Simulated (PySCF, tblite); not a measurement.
**C5H13AsBN: geometry, infrared bands and NMR shifts**

What infrared bands and NMR shifts should C5H13AsBN (`C#C[B@@H-](N)[AsH2+]CCC`) show?

Computed with tblite 0.8.0 and PySCF 2.14.0, with density-fitted response routines of our own, on a single molecule in the gas phase. Atoms count from 0, in the outputs and in this text.

## 1. Starting geometry

21 atoms, charge 0, multiplicity 1; geometry from: force field or distance geometry start.

Bonds of the start (Å): C0–C1 1.23, C1–B2 1.53, B2–N3 1.54, B2–As4 2.02, As4–C5 1.96, C5–C6 1.52, C6–C7 1.51, C0–H8 1.07, B2–H9 1.20, N3–H10 1.02, N3–H11 1.03, As4–H12 1.59, As4–H13 1.59, C5–H14 1.11, C5–H15 1.10, C6–H16 1.11, C6–H17 1.12, C7–H18 1.10, C7–H19 1.13, C7–H20 1.12.

## 2. Geometry optimisation with GFN2-xTB

The job: settings as JSON, then the geometry in Å.

```
{"job": {"kind": "relax", "xc": "GFN2-xTB", "basis": "xTB"}, "charge": 0, "multiplicity": 1}
C     -2.454800    -0.469900     1.986300
C     -2.319400    -0.371200     0.764700
B     -2.118400    -0.243800    -0.749500
N     -3.307600     0.493400    -1.402900
As    -0.374800     0.701200    -1.114900
C      0.891500     0.587300     0.377700
C      2.152500    -0.087600    -0.144600
C      3.231900    -0.249200     0.899400
H     -2.599200    -0.538600     3.042500
H     -2.084100    -1.326200    -1.257000
H     -3.342200     1.494800    -1.234600
H     -4.183400     0.019200    -1.122200
H     -0.608400     2.228100    -1.476700
H      0.308500    -0.023000    -2.348600
H      0.483100    -0.037200     1.194900
H      1.170200     1.604200     0.701300
H      2.566000     0.547700    -0.953300
H      1.910000    -1.106700    -0.552000
H      2.861300    -0.448200     1.918400
H      3.809700    -1.171400     0.606400
H      3.998700     0.568800     0.864400
```

Launch:

```bash
OMP_NUM_THREADS=1 python probes_run.py task.json out
```

This one command runs all jobs of the session in turn.

The program printed:

```text
step      E/eV     max force
  0    -645.49770    3.899
  1    -645.53274    8.822
  2    -645.88087    1.101
  3    -645.99677    0.945
  4    -646.16166    0.889
  5    -646.21197    0.636
  6    -646.28258    0.633
  7    -646.30970    0.520
  8    -646.34536    0.534
  9    -646.36957    0.474
 10    -646.39075    0.427
 11    -646.40917    0.379
 12    -646.43486    0.349
 13    -646.47049    0.386
 14    -646.51999    0.672
 15    -646.56165    1.543
 16    -646.61867    1.023
 17    -646.71958    0.737
 18    -646.78708    2.340
 19    -646.88185    1.574
 20    -646.97763    0.624
 21    -647.06319    1.800
 22    -647.14432    0.761
 23    -647.23137    0.794
 24    -647.28966    0.542
 25    -647.31833    0.348
 26    -647.32956    0.825
 27    -647.34531    0.320
 28    -647.35733    0.305
 29    -647.36714    0.350
 30    -647.37509    0.249
 31    -647.38464    0.187
 32    -647.39220    0.178
 33    -647.39702    0.147
 34    -647.40025    0.132
 35    -647.40351    0.108
 36    -647.40623    0.100
 37    -647.40813    0.086
 38    -647.40961    0.080
 39    -647.41101    0.076
 40    -647.41223    0.060
 41    -647.41305    0.059
 42    -647.41354    0.054
 43    -647.41391    0.053
 44    -647.41426    0.046
 45    -647.41453    0.043
 46    -647.41473    0.036
 47    -647.41490    0.035
 48    -647.41509    0.031
 49    -647.41533    0.045
 50    -647.41567    0.060
 51    -647.41611    0.066
 52    -647.41662    0.058
 53    -647.41710    0.061
 54    -647.41753    0.060
 55    -647.41801    0.064
 56    -647.41868    0.082
 57    -647.41959    0.095
 58    -647.42059    0.096
 59    -647.42140    0.073
 60    -647.42193    0.056
 61    -647.42233    0.053
 62    -647.42273    0.053
 63    -647.42310    0.061
 64    -647.42342    0.046
 65    -647.42369    0.036
 66    -647.42394    0.036
 67    -647.42424    0.056
 68    -647.42461    0.064
 69    -647.42502    0.049
 70    -647.42543    0.043
 71    -647.42589    0.055
 72    -647.42643    0.068
 73    -647.42710    0.076
 74    -647.42784    0.058
 75    -647.42848    0.054
 76    -647.42914    0.070
 77    -647.42989    0.067
 78    -647.43092    0.109
 79    -647.43210    0.107
 80    -647.43350    0.082
 81    -647.43448    0.089
 82    -647.43528    0.048
 83    -647.43592    0.055
 84    -647.43661    0.058
 85    -647.43727    0.077
 86    -647.43801    0.077
 87    -647.43874    0.116
 88    -647.43953    0.085
 89    -647.44035    0.067
 90    -647.44117    0.083
 91    -647.44207    0.057
 92    -647.44259    0.051
 93    -647.44340    0.073
 94    -647.44423    0.092
 95    -647.44542    0.109
 96    -647.44682    0.108
 97    -647.44852    0.117
 98    -647.44977    0.154
 99    -647.45174    0.190
100    -647.45444    0.173
101    -647.45938    0.198
102    -647.46435    0.230
103    -647.46855    0.169
104    -647.47210    0.203
105    -647.47727    0.161
106    -647.48464    0.291
107    -647.49226    0.353
108    -647.49975    0.335
109    -647.50523    0.231
110    -647.50726    0.365
111    -647.51372    0.190
112    -647.51806    0.234
113    -647.52377    0.226
114    -647.53090    0.186
115    -647.53427    0.262
116    -647.53814    0.210
117    -647.54091    0.133
118    -647.54309    0.087
119    -647.54506    0.069
120    -647.54592    0.075
121    -647.54699    0.073
122    -647.54803    0.116
123    -647.54952    0.082
124    -647.55103    0.089
125    -647.55222    0.085
126    -647.55329    0.090
127    -647.55458    0.084
128    -647.55623    0.099
129    -647.55801    0.125
130    -647.55974    0.112
131    -647.56127    0.103
132    -647.56302    0.077
133    -647.56470    0.087
134    -647.56649    0.084
135    -647.56787    0.077
136    -647.56889    0.079
137    -647.56969    0.065
138    -647.57042    0.061
139    -647.57111    0.054
140    -647.57167    0.054
141    -647.57232    0.065
142    -647.57283    0.053
143    -647.57332    0.054
144    -647.57391    0.071
145    -647.57475    0.094
146    -647.57571    0.076
147    -647.57638    0.068
148    -647.57709    0.072
149    -647.57785    0.082
150    -647.57883    0.106
151    -647.57996    0.100
152    -647.58117    0.101
153    -647.58255    0.098
154    -647.58422    0.086
155    -647.58558    0.069
156    -647.58643    0.043
157    -647.58705    0.041
158    -647.58739    0.040
159    -647.58763    0.037
160    -647.58783    0.043
161    -647.58804    0.045
162    -647.58829    0.048
163    -647.58858    0.046
164    -647.58892    0.052
165    -647.58932    0.056
166    -647.58983    0.078
167    -647.59054    0.090
168    -647.59152    0.076
169    -647.59263    0.069
170    -647.59363    0.104
171    -647.59399    0.135
172    -647.59470    0.074
173    -647.59505    0.034
174    -647.59547    0.084
175    -647.59578    0.073
176    -647.59616    0.134
177    -647.59645    0.042
178    -647.59667    0.031
179    -647.59686    0.029
180    -647.59701    0.022
181    -647.59710    0.022
182    -647.59720    0.020
183    -647.59730    0.025
184    -647.59739    0.021
185    -647.59749    0.019
186    -647.59759    0.019
187    -647.59773    0.022
188    -647.59791    0.029
189    -647.59814    0.033
190    -647.59842    0.049
191    -647.59872    0.052
192    -647.59902    0.047
193    -647.59927    0.032
194    -647.59944    0.033
195    -647.59956    0.029
196    -647.59965    0.019
197    -647.59973    0.017
198    -647.59980    0.021
199    -647.59989    0.025
200    -647.60001    0.026
201    -647.60017    0.029
202    -647.60040    0.031
203    -647.60073    0.040
204    -647.60120    0.050
205    -647.60180    0.055
206    -647.60249    0.059
207    -647.60264    0.124
208    -647.60379    0.066
209    -647.60455    0.091
210    -647.60651    0.080
211    -647.60756    0.095
212    -647.60916    0.161
213    -647.61048    0.090
214    -647.61096    0.116
215    -647.61123    0.054
216    -647.61149    0.022
217    -647.61164    0.034
218    -647.61172    0.036
219    -647.61178    0.017
220    -647.61183    0.016
221    -647.61188    0.014
222    -647.61192    0.011
223    -647.61196    0.018
224    -647.61198    0.018
225    -647.61201    0.018
226    -647.61204    0.013
227    -647.61209    0.018
228    -647.61217    0.024
229    -647.61227    0.026
230    -647.61237    0.027
231    -647.61246    0.022
232    -647.61252    0.015
233    -647.61256    0.015
234    -647.61262    0.015
235    -647.61269    0.017
236    -647.61276    0.017
237    -647.61281    0.015
238    -647.61285    0.025
239    -647.61289    0.018
240    -647.61293    0.020
241    -647.61299    0.024
242    -647.61306    0.029
243    -647.61315    0.033
244    -647.61327    0.028
245    -647.61342    0.026
246    -647.61361    0.039
247    -647.61384    0.044
248    -647.61408    0.036
249    -647.61430    0.032
250    -647.61449    0.031
251    -647.61466    0.029
252    -647.61482    0.033
253    -647.61497    0.031
254    -647.61508    0.035
255    -647.61519    0.022
256    -647.61528    0.018
257    -647.61533    0.013
258    -647.61538    0.014
259    -647.61541    0.011
260    -647.61544    0.011
261    -647.61549    0.014
262    -647.61555    0.016
263    -647.61564    0.023
264    -647.61577    0.031
265    -647.61595    0.038
266    -647.61619    0.040
267    -647.61648    0.053
268    -647.61659    0.064
269    -647.61701    0.046
270    -647.61724    0.040
271    -647.61746    0.023
272    -647.61759    0.027
273    -647.61773    0.019
274    -647.61783    0.020
275    -647.61791    0.017
276    -647.61797    0.024
277    -647.61803    0.025
278    -647.61808    0.013
279    -647.61812    0.009
```

Along the way: (not every step is listed)

| step | energy from step 0 (eV) | largest force (eV/Å) |
| --- | --- | --- |
| 0 | 0.0000 | 3.8989 |
| 1 | -0.0350 | 8.8215 |
| 2 | -0.3832 | 1.1012 |
| 3 | -0.4991 | 0.9452 |
| 4 | -0.6640 | 0.8892 |
| 5 | -0.7143 | 0.6357 |
| 6 | -0.7849 | 0.6325 |
| 7 | -0.8120 | 0.5197 |
| 8 | -0.8477 | 0.5341 |
| 34 | -1.9026 | 0.1318 |
| 60 | -1.9242 | 0.0558 |
| 86 | -1.9403 | 0.0773 |
| 112 | -2.0204 | 0.2342 |
| 138 | -2.0727 | 0.0606 |
| 164 | -2.0912 | 0.0525 |
| 190 | -2.1007 | 0.0488 |
| 216 | -2.1138 | 0.0220 |
| 242 | -2.1154 | 0.0295 |
| 268 | -2.1189 | 0.0644 |
| 274 | -2.1201 | 0.0199 |
| 275 | -2.1202 | 0.0170 |
| 276 | -2.1203 | 0.0244 |
| 277 | -2.1203 | 0.0251 |
| 278 | -2.1204 | 0.0131 |
| 279 | -2.1204 | 0.0088 |

Close pairs (by a distance rule), those that changed most:

| bond | before (Å) | after (Å) | change (Å) |
| --- | --- | --- | --- |
| B2–As4 | 2.017 | 3.922 | +1.906 |
| B2–N3 | 1.544 | 1.386 | -0.158 |
| As4–H13 | 1.585 | 1.502 | -0.084 |
| As4–H12 | 1.586 | 1.507 | -0.080 |
| C7–H19 | 1.127 | 1.088 | -0.039 |
| C7–H20 | 1.122 | 1.089 | -0.033 |
| C0–C1 | 1.233 | 1.204 | -0.029 |
| C6–H17 | 1.124 | 1.095 | -0.029 |

The next job starts from the end point, and lists it.

## 3. Harmonic vibrations with GFN2-xTB

The job: settings as JSON, then the geometry in Å.

```
{"job": {"kind": "ir", "xc": "GFN2-xTB", "basis": "xTB"}, "charge": 0, "multiplicity": 1}
C     -2.071518    -0.749073     2.503670
C     -2.213937    -0.825462     1.311027
B     -2.385079    -0.934212    -0.195334
N     -2.667714     0.207577    -0.928062
As    -0.051423     1.806783    -1.752826
C      0.750053     1.087510    -0.098243
C      1.860199     0.075541    -0.339534
C      2.431215    -0.460264     0.967696
H     -1.949685    -0.684016     3.546899
H     -2.269258    -1.967383    -0.738912
H     -2.837328     1.105022    -0.500513
H     -2.846210     0.202324    -1.919312
H      1.266912     2.226067    -2.349544
H      0.043119     0.519635    -2.520260
H     -0.045335     0.628061     0.495946
H      1.134746     1.934041     0.481132
H      2.661118     0.540030    -0.924659
H      1.464243    -0.759693    -0.925940
H      1.645876    -0.933201     1.554657
H      3.210179    -1.195221     0.774162
H      2.860906     0.347580     1.557480
```

The program printed:

```text
mode    cm-1     km/mol
  1      12.9      0.90
  2      20.6      0.62
  3      39.1      0.17
  4      50.6      3.92
  5      69.0      1.76
  6     111.5      0.43
  7     124.4      0.62
  8     170.1      2.80
  9     204.4      0.30
 10     216.4      0.01
 11     239.7      0.09
 12     247.2      0.17
 13     307.9      6.31
 14     444.0      0.61
 15     572.5      0.29
 16     608.3    237.88
 17     614.5    154.98
 18     640.3      0.49
 19     671.8     16.60
 20     694.8     31.76
 21     764.4     38.92
 22     781.3     31.35
 23     789.9     14.06
 24     803.0     31.70
 25     872.7      7.97
 26     922.2     12.65
 27     945.6      2.93
 28    1021.6    110.59
 29    1028.9     65.34
 30    1080.1     58.17
 31    1081.8      4.85
 32    1114.9     16.68
 33    1224.4      0.87
 34    1236.0      1.83
 35    1277.3      0.19
 36    1341.2      2.64
 37    1346.9    167.10
 38    1415.2      0.99
 39    1460.6      0.86
 40    1486.6      0.04
 41    1503.4      3.20
 42    1506.9      1.24
 43    1517.0     96.24
 44    1900.1    831.95
 45    1931.8    641.43
 46    2215.9     21.23
 47    2610.1    148.22
 48    2912.5     35.33
 49    2929.5     65.76
 50    2943.8     41.55
 51    2946.8     32.82
 52    3022.2     51.81
 53    3024.9     49.95
 54    3029.6     25.13
 55    3356.4      3.30
 56    3449.3      4.07
 57    3492.6      0.19
```

Which atoms move in the most intense modes:

| cm⁻¹ | km/mol | atoms |
| --- | --- | --- |
| 608 | 237.9 | H10 27 %, H11 24 %, C5 16 %, N3 12 % |
| 614 | 155.0 | C5 32 %, H10 14 % |
| 1022 | 110.6 | H13 33 %, H12 31 % |
| 1347 | 167.1 | B2 59 %, N3 15 %, H11 11 % |
| 1517 | 96.2 | H10 38 %, H11 37 %, N3 19 % |
| 1900 | 832.0 | H12 96 % |
| 1932 | 641.4 | H13 96 % |
| 2610 | 148.2 | H9 92 % |

The optimised geometry no longer has the bonds of the starting formula, so what follows describes that rearranged structure.

## 4. NMR shieldings: PBE0/pcSseg-1

The job, as its differences from that of step 3:

```diff
@@ -1,2 +1,2 @@
-{"job": {"kind": "ir", "xc": "GFN2-xTB", "basis": "xTB"}, "charge": 0, "multiplicity": 1}
+{"job": {"kind": "nmr", "xc": "PBE0", "basis": "pcSseg-1"}, "charge": 0, "multiplicity": 1}
 C     -2.071518    -0.749073     2.503670
```

Level: GIAO PBE0/pcSseg-1 NMR shielding, non-relativistic, gas phase.

The program printed:

```text
coarse grid: 75672 points
cycle   1  E = -2512.8302048585  dE = -2.976e-01  |g| = 8.400e-01  |ddm| = 3.988e+00
cycle   2  E = -2512.8003691300  dE =  2.984e-02  |g| = 7.832e-01  |ddm| = 1.111e+00
cycle   3  E = -2512.8987504969  dE = -9.838e-02  |g| = 2.496e-01  |ddm| = 7.193e-01
cycle   4  E = -2512.9123728775  dE = -1.362e-02  |g| = 1.002e-01  |ddm| = 2.194e-01
cycle   5  E = -2512.9146810294  dE = -2.308e-03  |g| = 2.296e-02  |ddm| = 8.268e-02
cycle   6  E = -2512.9148182539  dE = -1.372e-04  |g| = 4.569e-03  |ddm| = 2.166e-02
cycle   7  E = -2512.9148231160  dE = -4.862e-06  |g| = 1.299e-03  |ddm| = 5.105e-03
final grid: 161152 points
cycle   8  E = -2512.9149575348  dE =  9.784e-08  |g| = 1.736e-03  |ddm| = 4.280e-03
cycle   9  E = -2512.9149567213  dE =  8.135e-07  |g| = 2.585e-03  |ddm| = 3.308e-03
cycle  10  E = -2512.9149582035  dE = -1.482e-06  |g| = 3.625e-04  |ddm| = 1.915e-03
cycle  11  E = -2512.9149582349  dE = -3.144e-08  |g| = 7.307e-05  |ddm| = 2.731e-04
cycle  12  E = -2512.9149582362  dE = -1.315e-09  |g| = 1.748e-05  |ddm| = 6.252e-05
cycle  13  E = -2512.9149582363  dE = -6.821e-11  |g| = 3.201e-06  |ddm| = 1.261e-05
converged SCF energy = -2512.9149582363

GIAO shielding tensors (ppm)
atom      isotropic    diamagn.    paramagn.     s11        s22        s33       span
  0 C       81.361     261.658    -180.297     10.417     21.136    212.530    202.113
  1 C       90.875     257.838    -166.963    -12.605     -7.348    292.579    305.185
  2 B       72.612     196.807    -124.195     34.132     56.872    126.831     92.699
  3 N      131.594     317.892    -186.298     10.332    167.987    216.464    206.132
  4 As    1639.632    2877.361   -1237.729   1483.069   1530.831   1904.997    421.927
  5 C      163.529     252.288     -88.759    151.422    157.114    182.051     30.629
  6 C      149.847     249.717     -99.871    129.430    144.979    175.131     45.701
  7 C      167.102     248.064     -80.963    152.643    160.745    187.917     35.273
  8 H       29.123      33.617      -4.494     24.849     25.495     37.025     12.176
  9 H       27.168      30.142      -2.975     25.721     27.154     28.628      2.907
 10 H       27.008      31.410      -4.402     23.529     26.519     30.974      7.445
 11 H       27.055      30.055      -3.000     22.887     26.378     31.901      9.014
 12 H       28.660      31.177      -2.517     21.785     24.333     39.861     18.076
 13 H       29.133      32.412      -3.279     23.839     25.083     38.478     14.639
 14 H       29.701      36.698      -6.997     22.889     28.716     37.497     14.608
 15 H       30.614      33.817      -3.203     25.755     29.508     36.579     10.824
 16 H       29.973      32.662      -2.689     24.251     31.193     34.475     10.223
 17 H       30.144      34.499      -4.355     25.469     31.372     33.591      8.123
 18 H       30.549      32.751      -2.202     25.711     30.141     35.796     10.084
 19 H       30.435      29.287       1.149     25.708     27.342     38.256     12.548
 20 H       30.784      30.631       0.152     26.912     28.708     36.732      9.820
```

It took 64 s on 1 thread of Arm Neoverse V1, shared host; peak memory 1 GiB.

The references, computed at this level on geometries of the same kind, shield at (ppm): 1H TMS 31.72, 13C TMS 186.9, 15N NH3 267.7, 11B BF3·OEt2 100.1, 75As AsH3 1989. Their shielding less the atom's gives the shift. The references are single molecules in the gas phase, so shifts against H2O, NH3, PH3, H3PO4 or CFCl3 are not on the usual liquid scales and can be off by tens of ppm. Shifts against hydride references such as AlH4− lie on their own scale. Each atom is listed at this fixed geometry, with no averaging over motion; a spectrum would average atoms that exchange fast.

| atoms | σ (ppm) | δ (ppm) |
| --- | --- | --- |
| C0 | 81.4 | 105.6 |
| C1 | 90.9 | 96.0 |
| C6 | 149.8 | 37.1 |
| C5 | 163.5 | 23.4 |
| C7 | 167.1 | 19.8 |
| H10 | 27.01 | 4.71 |
| H11 | 27.06 | 4.66 |
| H9 | 27.17 | 4.55 |
| H12 | 28.66 | 3.06 |
| H8 | 29.12 | 2.59 |
| H13 | 29.13 | 2.58 |
| H14 | 29.70 | 2.02 |
| H16 | 29.97 | 1.74 |
| H17 | 30.14 | 1.57 |
| H19 | 30.44 | 1.28 |
| H18 | 30.55 | 1.17 |
| H15 | 30.61 | 1.10 |
| H20 | 30.78 | 0.93 |
| B2 | 72.6 | 27.5 |
| N3 | 131.6 | 136.1 |
| As4 | 1640 | 349 |

Charges from the same density, by scheme (e):

| atoms | Mulliken | IAO | Hirshfeld | ESP fit |
| --- | --- | --- | --- | --- |
| C0 | -0.24 | -0.20 | -0.09 | -0.31 |
| C1 | -0.06 | -0.14 | -0.11 | -0.22 |
| B2 | 0.29 | 0.09 | 0.14 | 0.55 |
| N3 | -0.44 | -0.51 | -0.21 | -0.92 |
| As4 | -0.04 | 0.19 | 0.11 | -0.28 |
| C5 | -0.41 | -0.42 | -0.12 | 0.09 |
| C6 | -0.27 | -0.24 | -0.07 | 0.13 |
| C7 | -0.26 | -0.42 | -0.12 | -0.24 |

Mayer bond orders: C0–C1 2.52, C1–B2 1.01, B2–N3 1.37, B2–As4 0.00, As4–C5 1.02, C5–C6 1.01, C6–C7 1.06.

Orbitals, density, ELF and potential are computed afterwards from the orbital file.

Frontier orbitals at PBE0/pcSseg-1, with the share of their density that lies nearest to each atom:

| orbital | energy (eV) | lies on |
| --- | --- | --- |
| HOMO | -7.05 | As4 57 %; H12, H13 about 8 % each; C5 9 % |
| LUMO | -0.86 | B2 31 %; C0 21 %; C1 14 % |

ELF in a plane through or near 8 of the atoms.

Values, 10 rows by 14 columns:
```
0.00 0.00 0.00 0.00 0.00 0.00 0.00 0.00 0.00 0.00 0.00 0.00 0.00 0.00
0.00 0.00 0.00 0.00 0.00 0.00 0.00 0.00 0.01 0.22 0.07 0.00 0.00 0.00
0.00 0.00 0.00 0.00 0.00 0.00 0.00 0.01 0.58 0.99 0.92 0.09 0.01 0.00
0.00 0.00 0.22 0.96 0.49 0.13 0.02 0.03 0.58 0.50 0.69 0.53 0.12 0.00
0.00 0.00 0.29 0.96 0.56 0.03 0.38 0.77 0.08 0.59 0.58 0.22 0.02 0.00
0.00 0.00 0.00 0.10 0.12 0.53 0.28 0.84 0.02 0.14 0.56 0.22 0.07 0.00
0.00 0.00 0.00 0.06 0.02 0.37 0.58 0.34 0.19 0.29 0.88 0.34 0.07 0.00
0.00 0.00 0.00 0.08 0.99 1.00 0.22 0.24 0.90 0.13 0.00 0.00 0.00 0.00
0.00 0.00 0.00 0.00 0.57 0.63 0.14 0.32 0.34 0.03 0.00 0.00 0.00 0.00
0.00 0.00 0.00 0.00 0.00 0.00 0.00 0.00 0.00 0.00 0.00 0.00 0.00 0.00
```
The map spans 11.2 Å across and 12.0 Å up, centred on the molecule. Atoms in the plane (x, y in Å): C0 (2.2, 2.5), As4 (-0.2, -2.3), C5 (-0.9, -0.5), H8 (2.1, 3.4), H10 (2.7, -1.1), H12 (-1.5, -2.9), H14 (0.0, 0.2), H20 (-2.9, 1.5).

On the surface of density 0.002 e/bohr³ the electrostatic potential runs from -0.86 V near C1 to 1.66 V near H11.

## 5. Results

| quantity | value |
| --- | --- |
| strongest single infrared mode (GFN2-xTB) | 1900 cm⁻¹, 832 km/mol |
| zero-point energy (GFN2-xTB) | 103.4 kcal/mol |
| 13C shifts against TMS (PBE0/pcSseg-1) | 105.6, 96.0, 37.1, 23.4, 19.8 ppm |
| 1H shifts against TMS (PBE0/pcSseg-1) | 4.71, 4.66, 4.55, 3.06, 2.59, 2.58, 2.02, 1.74, 1.57, 1.28, 1.17, 1.10, 0.93 ppm |
| 11B shifts against BF3·OEt2 (PBE0/pcSseg-1) | 27.5 ppm |
| 15N shifts against NH3 (PBE0/pcSseg-1) | 136.1 ppm |
| 75As shifts against AsH3 (PBE0/pcSseg-1) | 349 ppm |
| surface potential, least and greatest | -0.86 V and 1.66 V |

What this shows: Relaxing lowered the energy by 2.120 eV in 279 steps; the close pair that moved most is B2–As4, from 2.017 to 3.922 Å. No mode is imaginary among the 57: a minimum at this level. The strongest single mode, at 1900 cm⁻¹, moves mainly H12. GFN2-xTB is a fitted tight-binding method: band positions and strengths are rough. Its intensities can rank the bands wrongly. The structure rearranged or came apart on optimisation; the results belong to the end geometry, not to the formula as drawn. Shifts at one fixed geometry are not the observed spectrum, which averages over the motion. At PBE0/pcSseg-1: The widest tensor belongs to As4: span 422 ppm, with a paramagnetic part of -1238 ppm. At PBE0/pcSseg-1, counted by nearest atom on the grid, the HOMO lies on As4 57 %; H12, H13 about 8 % each, the LUMO on B2 31 %; C0 21 %. Spin-orbit coupling is left out, which matters for shieldings and couplings at and beside the heavy atoms.
